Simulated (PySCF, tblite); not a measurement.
**C₄H₉BF₃PSi: infrared bands, NMR shifts and electronic excitations in gas and solvents**

Aim: compute the infrared bands, NMR shifts and electronic excitations of C₄H₉BF₃PSi (`C=C[C@@H]1[C@H]([SiH3])[P@H+]1[B-](F)(F)F`), and see what a dielectric continuum does where one was used.

The runs use tblite 0.8.0 and PySCF 2.14.0, with density-fitted response routines of our own; the level of theory stands in each step. All values are computed, except where a source is named. Atoms are numbered from 0 throughout.

## Step 1: The molecule as given

19 atoms, charge 0, multiplicity 1; geometry from: force field or distance geometry start.

Bonds of the start (Å): C0–C1 1.34, C1–C2 1.49, C2–C3 1.48, C3–Si4 1.89, C3–P5 1.86, P5–B6 1.89, B6–F7 1.45, B6–F8 1.45, B6–F9 1.45, P5–C2 1.86, C0–H10 1.09, C0–H11 1.08, C1–H12 1.11, C2–H13 1.11, C3–H14 1.10, Si4–H15 1.47, Si4–H16 1.47, Si4–H17 1.47, P5–H18 1.42.

## Step 2: Optimising the geometry with GFN2-xTB

What the job is given:

```
{"job": {"kind": "relax", "xc": "GFN2-xTB", "basis": "xTB"}, "charge": 0, "multiplicity": 1}
C      2.819400     0.182100    -0.069700
C      1.682500    -0.282500     0.464800
C      0.445100    -0.424300    -0.346800
C     -0.505100     0.712300    -0.389200
Si    -0.196600     2.244400     0.665400
P     -1.083500    -0.698900     0.670900
B     -2.202700    -1.972000    -0.164600
F     -1.431400    -3.169900    -0.454500
F     -3.293200    -2.314200     0.735600
F     -2.744400    -1.425400    -1.390300
H      2.838300     0.484700    -1.113200
H      3.705300     0.272500     0.534800
H      1.682900    -0.579900     1.530100
H      0.479500    -1.049800    -1.267900
H     -1.094400     0.811700    -1.315500
H      0.375000     1.883800     1.975200
H     -1.468800     2.950000     0.875400
H      0.736200     3.124700    -0.055600
H     -0.754000    -0.739900     2.048900
```

Command:

```bash
$ OMP_NUM_THREADS=1 python probes_run.py task.json out
```

The driver reads the jobs from task.json and runs them one after another.

Log:

```text
step      E/eV     max force
  0    -894.80328    3.688
  1    -895.17594    2.138
  2    -895.35113    1.525
  3    -895.41147    0.686
  4    -895.44340    0.613
  5    -895.52705    0.621
  6    -895.55269    0.570
  7    -895.58215    0.410
  8    -895.60767    0.411
  9    -895.63436    0.431
 10    -895.65530    0.255
 11    -895.66849    0.303
 12    -895.67782    0.326
 13    -895.68534    0.248
 14    -895.68999    0.139
 15    -895.69297    0.103
 16    -895.69500    0.122
 17    -895.69660    0.094
 18    -895.69832    0.105
 19    -895.70041    0.122
 20    -895.70278    0.128
 21    -895.70497    0.135
 22    -895.70661    0.103
 23    -895.70785    0.098
 24    -895.70903    0.088
 25    -895.71039    0.115
 26    -895.71201    0.132
 27    -895.71370    0.129
 28    -895.71518    0.112
 29    -895.71633    0.083
 30    -895.71731    0.076
 31    -895.71839    0.086
 32    -895.71964    0.090
 33    -895.72102    0.110
 34    -895.72250    0.099
 35    -895.72398    0.099
 36    -895.72526    0.083
 37    -895.72627    0.080
 38    -895.72723    0.084
 39    -895.72858    0.099
 40    -895.73089    0.163
 41    -895.73433    0.200
 42    -895.73834    0.171
 43    -895.74209    0.158
 44    -895.74528    0.122
 45    -895.74865    0.177
 46    -895.74955    0.305
 47    -895.75485    0.160
 48    -895.75748    0.139
 49    -895.76265    0.149
 50    -895.76503    0.153
 51    -895.76929    0.160
 52    -895.77120    0.107
 53    -895.77302    0.108
 54    -895.77490    0.117
 55    -895.77740    0.182
 56    -895.77964    0.146
 57    -895.78211    0.113
 58    -895.78519    0.131
 59    -895.78766    0.133
 60    -895.79115    0.174
 61    -895.79363    0.162
 62    -895.79554    0.096
 63    -895.79700    0.096
 64    -895.79849    0.102
 65    -895.80092    0.212
 66    -895.80645    0.219
 67    -895.81422    0.244
 68    -895.81995    0.150
 69    -895.82410    0.137
 70    -895.82739    0.149
 71    -895.82963    0.317
 72    -895.83551    0.289
 73    -895.84010    0.133
 74    -895.84294    0.072
 75    -895.84380    0.082
 76    -895.84508    0.080
 77    -895.84670    0.090
 78    -895.84805    0.087
 79    -895.84889    0.072
 80    -895.84938    0.061
 81    -895.84976    0.048
 82    -895.85016    0.046
 83    -895.85060    0.044
 84    -895.85089    0.034
 85    -895.85111    0.032
 86    -895.85135    0.039
 87    -895.85167    0.053
 88    -895.85205    0.050
 89    -895.85241    0.035
 90    -895.85271    0.040
 91    -895.85300    0.040
 92    -895.85333    0.043
 93    -895.85368    0.041
 94    -895.85400    0.033
 95    -895.85427    0.038
 96    -895.85452    0.040
 97    -895.85477    0.039
 98    -895.85501    0.048
 99    -895.85526    0.047
100    -895.85551    0.038
101    -895.85574    0.033
102    -895.85590    0.024
103    -895.85600    0.019
104    -895.85607    0.018
105    -895.85615    0.024
106    -895.85626    0.022
107    -895.85638    0.023
108    -895.85646    0.016
109    -895.85650    0.014
110    -895.85653    0.011
111    -895.85657    0.010
112    -895.85662    0.014
113    -895.85669    0.023
114    -895.85678    0.032
115    -895.85687    0.035
116    -895.85697    0.034
117    -895.85707    0.029
118    -895.85716    0.017
119    -895.85722    0.018
120    -895.85726    0.014
121    -895.85731    0.015
122    -895.85737    0.018
123    -895.85746    0.029
124    -895.85761    0.045
125    -895.85782    0.053
126    -895.85806    0.041
127    -895.85824    0.021
128    -895.85832    0.019
129    -895.85837    0.021
130    -895.85844    0.021
131    -895.85851    0.016
132    -895.85859    0.020
133    -895.85865    0.027
134    -895.85872    0.028
135    -895.85882    0.027
136    -895.85897    0.019
137    -895.85903    0.015
138    -895.85908    0.014
139    -895.85913    0.019
140    -895.85920    0.020
141    -895.85927    0.017
142    -895.85933    0.016
143    -895.85937    0.013
144    -895.85941    0.016
145    -895.85946    0.017
146    -895.85953    0.019
147    -895.85958    0.015
148    -895.85961    0.015
149    -895.85965    0.015
150    -895.85970    0.018
151    -895.85976    0.018
152    -895.85981    0.019
153    -895.85984    0.015
154    -895.85987    0.011
155    -895.85988    0.009
```

Relaxation path: (not every step is listed)

```csv
step,energy from step 0 (eV),largest force (eV/Å)
0,0.0000,3.6884
1,-0.3727,2.1383
2,-0.5479,1.5249
3,-0.6082,0.6858
4,-0.6401,0.6129
5,-0.7238,0.6211
6,-0.7494,0.5700
7,-0.7789,0.4099
8,-0.8044,0.4112
22,-0.9033,0.1034
36,-0.9220,0.0835
50,-0.9618,0.1528
64,-0.9952,0.1017
78,-1.0448,0.0871
92,-1.0501,0.0427
106,-1.0530,0.0223
120,-1.0540,0.0143
134,-1.0554,0.0282
148,-1.0563,0.0146
150,-1.0564,0.0182
151,-1.0565,0.0184
152,-1.0565,0.0186
153,-1.0566,0.0150
154,-1.0566,0.0110
155,-1.0566,0.0085
```

Close pairs (by a distance rule), those that changed most:

```csv
bond,before (Å),after (Å),change (Å)
P5–B6,1.890,2.304,+0.414
B6–F8,1.455,1.326,-0.128
B6–F7,1.454,1.326,-0.128
B6–F9,1.447,1.336,-0.111
C2–C3,1.482,1.515,+0.033
C3–P5,1.857,1.828,-0.030
C2–H13,1.114,1.088,-0.026
C1–H12,1.106,1.083,-0.023
```

The end geometry stands in the next job.

## Step 3: Infrared spectrum with GFN2-xTB

What the job is given:

```
{"job": {"kind": "ir", "xc": "GFN2-xTB", "basis": "xTB"}, "charge": 0, "multiplicity": 1}
C      2.910718    -0.381652    -0.262875
C      1.788110     0.067192     0.277243
C      0.461165    -0.156040    -0.302325
C     -0.685350     0.796693    -0.033926
Si    -0.474887     2.403530     0.951215
P     -0.878246    -0.827660     0.781069
B     -2.215469    -2.271792    -0.416800
F     -1.607423    -3.441738    -0.275522
F     -3.404889    -2.130954     0.153178
F     -2.026062    -1.632545    -1.574419
H      2.909953    -0.949881    -1.178099
H      3.869777    -0.197831     0.188007
H      1.812409     0.633843     1.199481
H      0.477711    -0.612495    -1.290248
H     -1.359764     0.888799    -0.883139
H     -0.067465     2.103259     2.327238
H     -1.767680     3.083105     0.952175
H      0.557558     3.199632     0.286316
H     -0.309970    -0.564215     2.035312
```

Log:

```text
mode    cm-1     km/mol
  1       5.4      0.13
  2      34.5      0.51
  3      68.1      0.46
  4      69.7      1.86
  5     111.5      1.07
  6     126.1     22.83
  7     155.9     11.57
  8     170.8      3.59
  9     189.7      0.50
 10     199.1     12.04
 11     269.6     59.43
 12     313.0     12.20
 13     396.1     17.89
 14     398.9     16.91
 15     433.8      5.34
 16     458.4    627.61
 17     512.7     34.44
 18     548.3     36.43
 19     567.5     23.35
 20     634.1     19.85
 21     705.3      5.19
 22     713.7     11.51
 23     757.9    198.16
 24     776.0     75.38
 25     782.7    427.49
 26     787.6     25.13
 27     793.1    253.37
 28     852.9      9.45
 29     884.2     13.56
 30     926.6      9.91
 31     984.7     13.50
 32    1007.9      9.33
 33    1024.3      4.62
 34    1067.0      1.24
 35    1196.6      8.98
 36    1214.9    404.36
 37    1226.4     14.14
 38    1246.0     29.31
 39    1250.9    379.20
 40    1310.5      3.83
 41    1411.3      2.98
 42    1685.0     20.22
 43    2211.1    140.03
 44    2245.7    319.12
 45    2273.4    247.14
 46    2299.3    286.31
 47    2978.5      4.93
 48    2990.8      8.52
 49    3049.3     33.02
 50    3107.6     12.27
 51    3139.6     27.07
```

The strongest bands and the atoms that carry them (share of the mass-weighted mode):

```csv
cm⁻¹,km/mol,atoms
458,627.6,"B6 60 %, F9 11 %, F8 10 %, F7 10 %"
783,427.5,"F9 18 %, F8 18 %, F7 17 %, H17 11 %"
793,253.4,"H15 44 %, H16 34 %"
1215,404.4,"B6 63 %, F9 14 %"
1251,379.2,"B6 68 %, F7 12 %, F8 12 %"
2246,319.1,H15 92 %
2273,247.1,H17 96 %
2299,286.3,H16 96 %
```

## Step 4: Relaxing the molecule at PBE0-D3(BJ)/def2-SVP

What the job is given:

```
{"job": {"xc": "PBE0", "basis": "def2-SVP", "d3": "d3bj", "grid": 1, "shake": 0.01, "kind": "geom"}, "charge": 0, "multiplicity": 1}
C      2.931130    -0.407210    -0.258690
C      1.782430     0.062670     0.275090
C      0.440970    -0.158360    -0.310980
C     -0.652120     0.798950    -0.037450
Si    -0.477700     2.396850     0.940660
P     -0.882150    -0.822840     0.778680
B     -2.205890    -2.273790    -0.416560
F     -1.591960    -3.436290    -0.280570
F     -3.406720    -2.125550     0.172530
F     -2.028760    -1.634980    -1.564400
H      2.901090    -0.952800    -1.169270
H      3.875580    -0.196920     0.194710
H      1.784130     0.644060     1.189880
H      0.461020    -0.609730    -1.283240
H     -1.364210     0.878030    -0.882880
H     -0.067990     2.117310     2.334710
H     -1.765740     3.094220     0.950120
H      0.548300     3.205470     0.292140
H     -0.312120    -0.572040     2.037600
```

Log:

```text
step   0  E = -1111.88786640  max force = 0.032646
step   1  E = -1111.89352659  max force = 0.005163
step   2  E = -1111.89205477  max force = 0.011036
step   3  E = -1111.89296191  max force = 0.008464
step   4  E = -1111.89375863  max force = 0.003331
step   5  E = -1111.89394348  max force = 0.001254
step   6  E = -1111.89403813  max force = 0.000926
step   7  E = -1111.89413874  max force = 0.001953
step   8  E = -1111.89426687  max force = 0.001277
step   9  E = -1111.89443653  max force = 0.001623
step  10  E = -1111.89460723  max force = 0.002235
step  11  E = -1111.89469971  max force = 0.001929
step  12  E = -1111.89471957  max force = 0.001352
step  13  E = -1111.89469518  max force = 0.003606
step  14  E = -1111.89479104  max force = 0.001067
step  15  E = -1111.89480578  max force = 0.000611
step  16  E = -1111.89480866  max force = 0.000730
step  17  E = -1111.89480291  max force = 0.000585
step  18  E = -1111.89480025  max force = 0.000488
step  19  E = -1111.89480330  max force = 0.000622
step  20  E = -1111.89480512  max force = 0.000556
step  21  E = -1111.89480561  max force = 0.000435
step  22  E = -1111.89480577  max force = 0.000381
optimisation converged
```

Wall time 7.4 min (1 thread of Arm Neoverse V2, shared host); peak memory 0.9 GiB.

The steps of the relaxation: (the energy doesn't fall at every step)

```csv
step,energy from step 0 (eV),largest force component (eV/Å)
0,0.0000,1.6787
1,-0.1540,0.2655
2,-0.1140,0.5675
3,-0.1387,0.4352
4,-0.1603,0.1713
5,-0.1654,0.0645
6,-0.1679,0.0476
7,-0.1707,0.1004
8,-0.1742,0.0657
9,-0.1788,0.0835
10,-0.1834,0.1149
11,-0.1859,0.0992
12,-0.1865,0.0695
13,-0.1858,0.1854
14,-0.1884,0.0549
15,-0.1888,0.0314
16,-0.1889,0.0375
17,-0.1888,0.0301
18,-0.1887,0.0251
19,-0.1888,0.0320
20,-0.1888,0.0286
21,-0.1888,0.0224
22,-0.1888,0.0196
```

Close pairs (by a distance rule), those that changed most:

```csv
bond,before (Å),after (Å),change (Å)
P5–B6,2.299,2.795,+0.496
Si4–H17,1.458,1.495,+0.037
C2–P5,1.838,1.871,+0.033
C0–H10,1.062,1.094,+0.032
B6–F8,1.346,1.314,-0.032
Si4–H16,1.465,1.493,+0.028
C2–C3,1.479,1.505,+0.027
C2–H13,1.072,1.096,+0.024
```

The next job starts from the end point, and lists it.

```csv
at the end point,value
point group (found at 0.08 Å tolerance),C1
"rotational constants (GHz, main isotopes)","1.277, 0.510, 0.412"
dipole moment (D),1.76
```

The optimised geometry no longer has the bonds of the starting formula, so what follows describes that rearranged structure.

## Step 5: Nuclear shieldings: PBE0/pcSseg-1

What the job is given:

```
{"job": {"kind": "nmr", "xc": "PBE0", "basis": "pcSseg-1"}, "charge": 0, "multiplicity": 1}
C      3.029204    -0.203692    -0.498710
C      1.938744     0.190298     0.164606
C      0.557523    -0.093886    -0.261890
C     -0.573056     0.856729     0.028482
Si    -0.383004     2.509368     0.894762
P     -0.699522    -0.735304     0.966919
B     -2.392925    -2.460203    -0.437235
F     -1.709546    -3.563359    -0.231622
F     -3.494389    -2.232658     0.241987
F     -2.113258    -1.710420    -1.492824
H      2.956908    -0.781223    -1.425351
H      4.030693     0.036175    -0.134765
H      2.054241     0.761947     1.093664
H      0.479970    -0.626971    -1.216766
H     -1.333100     0.884752    -0.763834
H      0.435001     2.363708     2.136793
H     -1.741280     3.003678     1.266873
H      0.273598     3.509993    -0.001390
H     -0.027515    -0.339548     2.162258
```

With the program's defaults for keys left out, this is: GIAO PBE0/pcSseg-1 NMR shielding, non-relativistic, gas phase.

Log:

```text
coarse grid: 17520 points
cycle   1  E = -1112.1883586169  dE =  9.981e-01  |g| = 7.853e-01  |ddm| = 3.944e+00
cycle   2  E = -1112.1123146808  dE =  7.604e-02  |g| = 1.063e+00  |ddm| = 1.007e+00
cycle   3  E = -1112.2936951925  dE = -1.814e-01  |g| = 5.940e-02  |ddm| = 6.357e-01
cycle   4  E = -1112.2942723807  dE = -5.772e-04  |g| = 4.047e-02  |ddm| = 1.254e-01
cycle   5  E = -1112.2946918243  dE = -4.194e-04  |g| = 1.049e-02  |ddm| = 5.137e-02
cycle   6  E = -1112.2947161045  dE = -2.428e-05  |g| = 3.186e-03  |ddm| = 1.201e-02
cycle   7  E = -1112.2947184242  dE = -2.320e-06  |g| = 1.117e-03  |ddm| = 3.765e-03
final grid: 163056 points
cycle   8  E = -1112.3670418084  dE = -7.970e-05  |g| = 8.442e-03  |ddm| = 3.850e-02
cycle   9  E = -1112.3670151637  dE =  2.664e-05  |g| = 1.295e-02  |ddm| = 2.082e-02
cycle  10  E = -1112.3670594462  dE = -4.428e-05  |g| = 1.525e-03  |ddm| = 1.411e-02
cycle  11  E = -1112.3670600306  dE = -5.844e-07  |g| = 4.187e-04  |ddm| = 1.848e-03
cycle  12  E = -1112.3670600703  dE = -3.975e-08  |g| = 1.370e-04  |ddm| = 4.812e-04
cycle  13  E = -1112.3670600751  dE = -4.801e-09  |g| = 3.760e-05  |ddm| = 1.899e-04
cycle  14  E = -1112.3670600754  dE = -3.215e-10  |g| = 1.012e-05  |ddm| = 4.263e-05
converged SCF energy = -1112.3670600754

GIAO shielding tensors (ppm)
atom      isotropic    diamagn.    paramagn.     s11        s22        s33       span
  0 C       59.661     253.837    -194.176    -58.612     80.323    157.273    215.885
  1 C       38.364     256.259    -217.895    -81.951     55.037    142.007    223.958
  2 C      153.401     256.516    -103.115    118.538    149.497    192.168     73.630
  3 C      179.249     262.663     -83.414    151.919    185.251    200.577     48.658
  4 Si     410.659     880.110    -469.451    370.813    397.437    463.727     92.913
  5 P      558.164     971.262    -413.097    368.676    429.236    876.580    507.904
  6 B       90.974     192.585    -101.611     83.141     92.484     97.296     14.155
  7 F      292.126     466.003    -173.877    166.627    340.875    368.876    202.249
  8 F      292.153     464.882    -172.729    165.401    342.280    368.779    203.378
  9 F      299.767     472.091    -172.324    185.355    340.231    373.715    188.361
 10 H       25.487      31.319      -5.833     21.327     24.629     30.504      9.177
 11 H       25.795      28.107      -2.311     22.171     24.647     30.568      8.397
 12 H       25.755      32.817      -7.062     22.184     23.898     31.184      9.001
 13 H       28.856      35.444      -6.589     22.403     27.823     36.342     13.939
 14 H       30.609      34.413      -3.804     23.183     27.986     40.657     17.474
 15 H       27.543      29.624      -2.081     23.670     26.223     32.735      9.065
 16 H       26.952      28.350      -1.398     23.351     24.966     32.538      9.187
 17 H       26.811      28.368      -1.557     22.966     24.521     32.945      9.979
 18 H       30.866      33.524      -2.659     23.210     27.396     41.991     18.781
```

Run time: 56 s. Hardware: 1 thread of Arm Neoverse V2, shared host; peak memory 1.1 GiB.

The references, computed at this level on geometries of the same kind, shield at (ppm): ¹H TMS 31.27, ¹³C TMS 184.4, ²⁹Si TMS 352.0, ¹⁹F CFCl3 177.2, ³¹P H3PO4 310.1, ¹¹B BF3·OEt2 100.7. Their shielding less the atom's gives the shift. The references are single molecules in the gas phase, so shifts against H2O, NH3, PH3, H3PO4 or CFCl3 are not on the usual liquid scales and can be off by tens of ppm. Each atom is listed at this fixed geometry, with no averaging over motion; a spectrum would average atoms that exchange fast.

```csv
atoms,σ (ppm),δ (ppm)
C1,38.4,146.0
C0,59.7,124.7
C2,153.4,31.0
C3,179.2,5.2
H10,25.49,5.78
H12,25.76,5.51
H11,25.80,5.47
H17,26.81,4.46
H16,26.95,4.32
H15,27.54,3.72
H13,28.86,2.41
H14,30.61,0.66
H18,30.87,0.40
Si4,410.7,-58.7
P5,558.2,-248.0
B6,91.0,9.8
F7,292.1,-114.9
F8,292.2,-114.9
F9,299.8,-122.5
```

The run also stored atomic charges by several schemes (e):

```csv
atoms,Mulliken,IAO,Hirshfeld,ESP fit
C0,-0.15,-0.31,-0.10,-0.49
C1,-0.15,-0.13,-0.04,-0.07
C2,-0.31,-0.23,-0.06,-0.07
C3,-0.60,-0.54,-0.16,-0.30
Si4,0.54,0.59,0.31,0.38
P5,0.09,0.30,0.13,-0.10
B6,0.91,0.87,0.33,0.87
F7,-0.29,-0.32,-0.15,-0.32
F8,-0.29,-0.32,-0.15,-0.32
F9,-0.31,-0.34,-0.14,-0.31
```

Mayer bond orders: C0–C1 1.96, C1–C2 1.03, C2–C3 0.91, C3–Si4 0.86, C3–P5 0.91, P5–B6 0.05, B6–F7 1.10, B6–F8 1.10, B6–F9 1.04, P5–C2 0.88.

Ring of atoms C2, C3, P5: NICS(0) -40.2, NICS(1) -9.8, NICS(1)zz -24.7 ppm (means of both faces).

In rings of three or four atoms NICS is ruled by the nearby σ bonds, so it says little on aromaticity.

The fields below are evaluated on a grid from the run's orbitals.

Frontier orbitals at PBE0/pcSseg-1, with the share of their density that lies nearest to each atom:

```csv
orbital,energy (eV),lies on
HOMO,-7.17,C0 29 %; P5 20 %; C1 18 %
LUMO,-0.64,"P5 28 %; C0, C1 about 15 % each; C2, C3 about 8 % each"
```

ELF in a plane through or near 7 of the atoms.

Ten even steps from ' ' (0.00) to '@' (1.00):
```
                                                        
                                                        
                      ++%%##==                          
                    ::@@@@@@@@--                        
                  ..--@@@@@@@@==                        
                ..::..--%%@@**                          
                --==..##----::                          
                ::==..  ==%%**==::..    ..====--        
                    ..==##++++%%**++..  --##%%##--      
                        --****++++++..  --##%%##--      
                --******##::**++==--  ::--**--::        
                --**::--@@--**==::..  ..::====..        
            ::==++##@@##--::--..      ..**##**--        
          ::@@@@@@::--++::            ::++**==::        
          ::@@@@@@**####==                ..            
            ++##--::==++::                              
                                                        
                                                        
                                                        
                                                        
```
The map spans 13.5 Å across and 12.4 Å up, centred on the molecule. Atoms in the plane (x, y in Å): C0 (-2.0, -2.3), C1 (-1.5, -1.1), C2 (-0.2, -0.6), Si4 (-1.3, 2.3), B6 (3.5, -0.4), H11 (-3.0, -2.6), H16 (-0.6, 3.6).

On the surface of density 0.002 e/bohr³ the electrostatic potential runs from -0.69 V near F7 to 1.37 V near B6.

(Continued in part 2 of 2.)
